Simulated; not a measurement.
# KC4: what a guessed cell relaxes into

Where does this trial cell of KC4 go when cell and atoms are let free?

Method: DFT PBE, scalar-relativistic, plane waves, PAW.

## Step 1: The starting structure

It takes space group I4_1/amd (No. 141, tetragonal). Conventional cell: a = 7.125 Å, b = 7.125 Å, c = 7.090 Å, α = 90.00°, β = 90.00°, γ = 90.00°. Around K (site symmetry -4m2) lie 4 C at 2.48 Å. Around C (site symmetry m) lie 3 C at 2.38 to 2.62 Å and 1 K at 2.48 Å.

As a file:

```cif
data_structure
_symmetry_space_group_name_H-M 'I4_1/amd:1'
_symmetry_Int_Tables_number 141
_cell_length_a 7.1251
_cell_length_b 7.1251
_cell_length_c 7.0897
_cell_angle_alpha 90.000
_cell_angle_beta 90.000
_cell_angle_gamma 90.000
_cell_volume 359.92
loop_
_atom_site_label
_atom_site_type_symbol
_atom_site_symmetry_multiplicity
_atom_site_Wyckoff_symbol
_atom_site_fract_x
_atom_site_fract_y
_atom_site_fract_z
_atom_site_occupancy
K1 K 4 b 0.00000 0.00000 0.50000 1
C1 C 16 h 0.50000 0.68386 0.39506 1
```

A structure generator made this guess: random cell by space group and Wyckoff sites (I4_1/amd, No. 141). Its size is a rough estimate.

## Step 2: Probe: one point on a coarse mesh

Contents of input.yaml:

```yaml
crystal:
  lattice:
    - [-3.56254455, 3.56254455, 3.54486797]
    - [3.56254455, -3.56254455, 3.54486797]
    - [3.56254455, 3.56254455, -3.54486797]
  atoms:
    - { symbol: K, position: [0.5, 0.5, 0.0] }
    - { symbol: K, position: [0.25, 0.75, 0.5] }
    - { symbol: C, position: [0.07891219, 0.89505512, 0.18385707] }
    - { symbol: C, position: [0.71119805, 0.89505512, 0.81614293] }
    - { symbol: C, position: [0.64505512, 0.96119805, 0.31614293] }
    - { symbol: C, position: [0.64505512, 0.32891219, 0.68385707] }
    - { symbol: C, position: [0.03880195, 0.35494488, 0.68385707] }
    - { symbol: C, position: [0.67108781, 0.35494488, 0.31614293] }
    - { symbol: C, position: [0.10494488, 0.28880195, 0.18385707] }
    - { symbol: C, position: [0.10494488, 0.92108781, 0.81614293] }
basis:
  ecutwfc: 420
kpoints:
  mp_grid: { grid: [4, 4, 4] }
hamiltonian:
  xc: pbe
scf:
  occupations: { method: gaussian, width: 0.1 }
  lower_state_search: "off"
output:
  forces: true
  stress: true
  eigenvalues: true
```

The run is started by

```
$ dft run input.yaml --threads 1 --pin off --max-ram 2560MiB --backend cpu --events-out ev --progress --plain --runs-dir out
```

Standard output:

```text
[... 32 lines left out ...]
SCF 1 converged in 7 iterations: F = -5039.418874 eV  dr2 = 2.93e-8
SCF converged after 7 iterations
Free energy (F): -5039.418874 eV
Harris-Foulkes:  -5039.418874 eV  (|F-HF|=4.56e-9)
Internal energy: -5039.352159 eV  (E = F + TS)
E sigma→0 (E₀):  -5039.385516 eV
Entropy (-TS):   -0.066715 eV (-6.672 meV/atom)
Fermi energy:    2.333120 eV
--- Per-component energies (eV) ---
  E_band       = -291.062884
  E_kinetic    = 1085.124743
  E_local      = -1907.651435  (includes V_loc(G=0)·N_el)
  E_nonlocal   = 254.842408
  E_hartree    = 560.258268
  E_xc         = -616.449574
  E_vxc        = -754.233984  (∫ρ·V_xc dr)
  E_paw        = -2340.640717  (= ΣΔE_a)
  E_vpaw       = -89.660420  (= ΣTr[D̂ρ^β])
  E_aug_tail   = -0.000002  (compensation charges beyond the density's cutoff)
  E_ewald      = -2074.835850
  E_smearing   = -0.066715  (= −TS)
  E_closure    = 0.000000  (closes the sum)
  Σ components = -5039.418874   (vs F -5039.418874, Δ=0.00e0)
--- Forces (eV/Å), atoms counted from 1 ---
  atom   1  K      0.00000000     0.00000000     0.00000000
  atom   2  K     -0.00000000     0.00000000     0.00000000
  atom   3  C      0.00000000    -3.90218334     3.18222167
  atom   4  C      0.00000000     3.90218334     3.18222167
  atom   5  C      3.90218334     0.00000000     3.18222167
  atom   6  C     -3.90218334    -0.00000000     3.18222167
  atom   7  C     -0.00000000    -3.90218334    -3.18222167
  atom   8  C      0.00000000     3.90218334    -3.18222167
  atom   9  C     -3.90218334    -0.00000000    -3.18222167
  atom  10  C      3.90218334     0.00000000    -3.18222167
  max |Σ_I F_I| component: 8.81e-16 eV/Å
--- Stress (GPa, compression-positive) ---
       -9.866333       0.000000       0.000000
        0.000000      -9.866333       0.000000
        0.000000       0.000000     -12.021154
  P = ⅓ Tr σ = -10.5846 GPa (-105.846 kbar)
--- Band table (eV; the first three rows and the last of 13) ---
  k-point 0: bands = ["-26.1122", "-26.0820", "-10.0737", "-10.0737", "-9.8794", "-9.8794", "-9.8685", "-9.7726", "-8.5340", "-7.2010", "-5.0907", "-5.0907", "-5.0410", "-5.0410", "-4.8156", "-4.2466", "-0.0709", "0.3694", "0.5135", "0.6084", "0.6084", "0.6808", "1.7109", "2.3603", "2.3603", "3.1858", "3.2589", "3.7171", "3.9550", "3.9550", "4.2841", "4.2841", "4.6980", "5.0118", "5.3512"]
  k-point 1: bands = ["-26.1077", "-26.0864", "-10.0808", "-10.0686", "-9.9762", "-9.9526", "-9.8331", "-9.7429", "-8.2198", "-7.3097", "-5.2506", "-5.2037", "-5.1933", "-5.1601", "-4.5514", "-4.2358", "0.3217", "0.3603", "0.6385", "0.6654", "0.8124", "1.3414", "1.7937", "1.8851", "2.3339", "2.8009", "2.9254", "3.3230", "3.9921", "4.2720", "4.2758", "4.3369", "4.6388", "5.0970", "5.1726"]
  k-point 2: bands = ["-26.0970", "-26.0970", "-10.0701", "-10.0701", "-10.0349", "-10.0349", "-9.7652", "-9.7652", "-7.6633", "-7.6633", "-5.3833", "-5.3833", "-5.2532", "-5.2532", "-4.3002", "-4.3002", "0.7006", "0.7006", "0.7727", "0.7727", "1.3173", "1.3173", "1.8528", "1.8528", "2.3975", "2.3975", "2.5627", "2.5627", "4.2557", "4.2557", "4.4460", "4.4460", "4.7310", "4.7310", "4.7421"]
  k-point 12: bands = ["-26.0969", "-26.0969", "-10.1433", "-10.1433", "-9.8799", "-9.8799", "-9.8414", "-9.8414", "-7.7283", "-7.7283", "-5.3692", "-5.3692", "-4.8623", "-4.8623", "-4.7556", "-4.7556", "0.7249", "0.7249", "1.5395", "1.5395", "1.8495", "1.8495", "1.9619", "1.9619", "2.0897", "2.0897", "2.5741", "2.5741", "3.7031", "3.7031", "4.1128", "4.1128", "4.2924", "4.2924", "4.5194"]
```

Wall time 4.5 s (1 thread of Arm Neoverse V1, shared host); peak memory 0.4 GiB.

The probe gives pressure -10.6 GPa, largest force 5.04 eV/Å, gap on this mesh none (metal). A guess like this is first relaxed loosely on the coarse mesh.

## Step 3: Spin check on a coarse mesh

Contents of input.yaml:

```yaml
crystal:
  lattice:
    - [-3.56254455, 3.56254455, 3.54486797]
    - [3.56254455, -3.56254455, 3.54486797]
    - [3.56254455, 3.56254455, -3.54486797]
  atoms:
    - { symbol: K, position: [0.5, 0.5, 0.0] }
    - { symbol: K, position: [0.25, 0.75, 0.5] }
    - { symbol: C, position: [0.07891219, 0.89505512, 0.18385707], spin: 1.0 }
    - { symbol: C, position: [0.71119805, 0.89505512, 0.81614293], spin: 1.0 }
    - { symbol: C, position: [0.64505512, 0.96119805, 0.31614293], spin: 1.0 }
    - { symbol: C, position: [0.64505512, 0.32891219, 0.68385707], spin: 1.0 }
    - { symbol: C, position: [0.03880195, 0.35494488, 0.68385707], spin: 1.0 }
    - { symbol: C, position: [0.67108781, 0.35494488, 0.31614293], spin: 1.0 }
    - { symbol: C, position: [0.10494488, 0.28880195, 0.18385707], spin: 1.0 }
    - { symbol: C, position: [0.10494488, 0.92108781, 0.81614293], spin: 1.0 }
basis:
  ecutwfc: 420
kpoints:
  mp_grid: { grid: [4, 4, 4] }
hamiltonian:
  xc: pbe
scf:
  occupations: { method: gaussian, width: 0.1 }
  lower_state_search: "off"
output:
  forces: true
  stress: true
  eigenvalues: true
  populations: true
magnetization:
  spin_polarized: true
```

The run is started by

```
$ dft run input.yaml --threads 1 --pin off --max-ram 2560MiB --backend cpu --events-out ev --progress --plain --runs-dir out
```

Standard output (excerpt; [...] marks lines left out):

```text
[...]
SCF converged after 19 iterations
Magnetization: 1.3629 μB (25.6814 up, 24.3186 down)
Absolute magnetization: 1.3644 μB (∫|ρ↑−ρ↓|, with the PAW one-centre terms)
Spin contamination: 0.0076 ħ² per cell (⟨S²⟩ above its minimum at these occupations)
[...]
Free energy (F): -5039.429208 eV
[...]
E sigma→0 (E₀):  -5039.407136 eV
Entropy (-TS):   -0.044143 eV (-4.414 meV/atom)
Fermi energy:    2.345327 eV
[...]
--- Löwdin populations: 10 sites ---
  site symbol       q [e]    m [muB]
     0      K      8.2074     0.0022
     1      K      8.2074     0.0022
     2      C      4.1761     0.1695
     3      C      4.1761     0.1695
     4      C      4.1761     0.1695
     5      C      4.1761     0.1695
     6      C      4.1761     0.1695
     7      C      4.1761     0.1695
     8      C      4.1761     0.1695
     9      C      4.1761     0.1695
  spilling = 0.003528 (of n_electrons = 50.000000)
```

Run time: 22 s. Hardware: 1 thread of Arm Neoverse V1, shared host; peak memory 0.48 GiB.

By site:

```tsv
atom	moment in the atom's sphere (μB)	Löwdin electrons
K1	0.01	8.21
K2	0.01	8.21
C3	0.13	4.18
C4	0.13	4.18
C5	0.13	4.18
C6	0.13	4.18
C7	0.13	4.18
C8	0.13	4.18
C9	0.13	4.18
C10	0.13	4.18
```

The Löwdin counts miss 0.18 of the 50 electrons, which the atomic orbitals do not span, so they are no charges.

The same cell is solved with trial moments on C. The largest site moment that stays is 0.13 μB and the cell's total 1.36 μB. The workflow keeps spin only above 0.25 μB on a site, so the next run goes without spin, although a moment survived, so a magnetic state may lie a little lower.

(Part 1 of 3 ends here.)
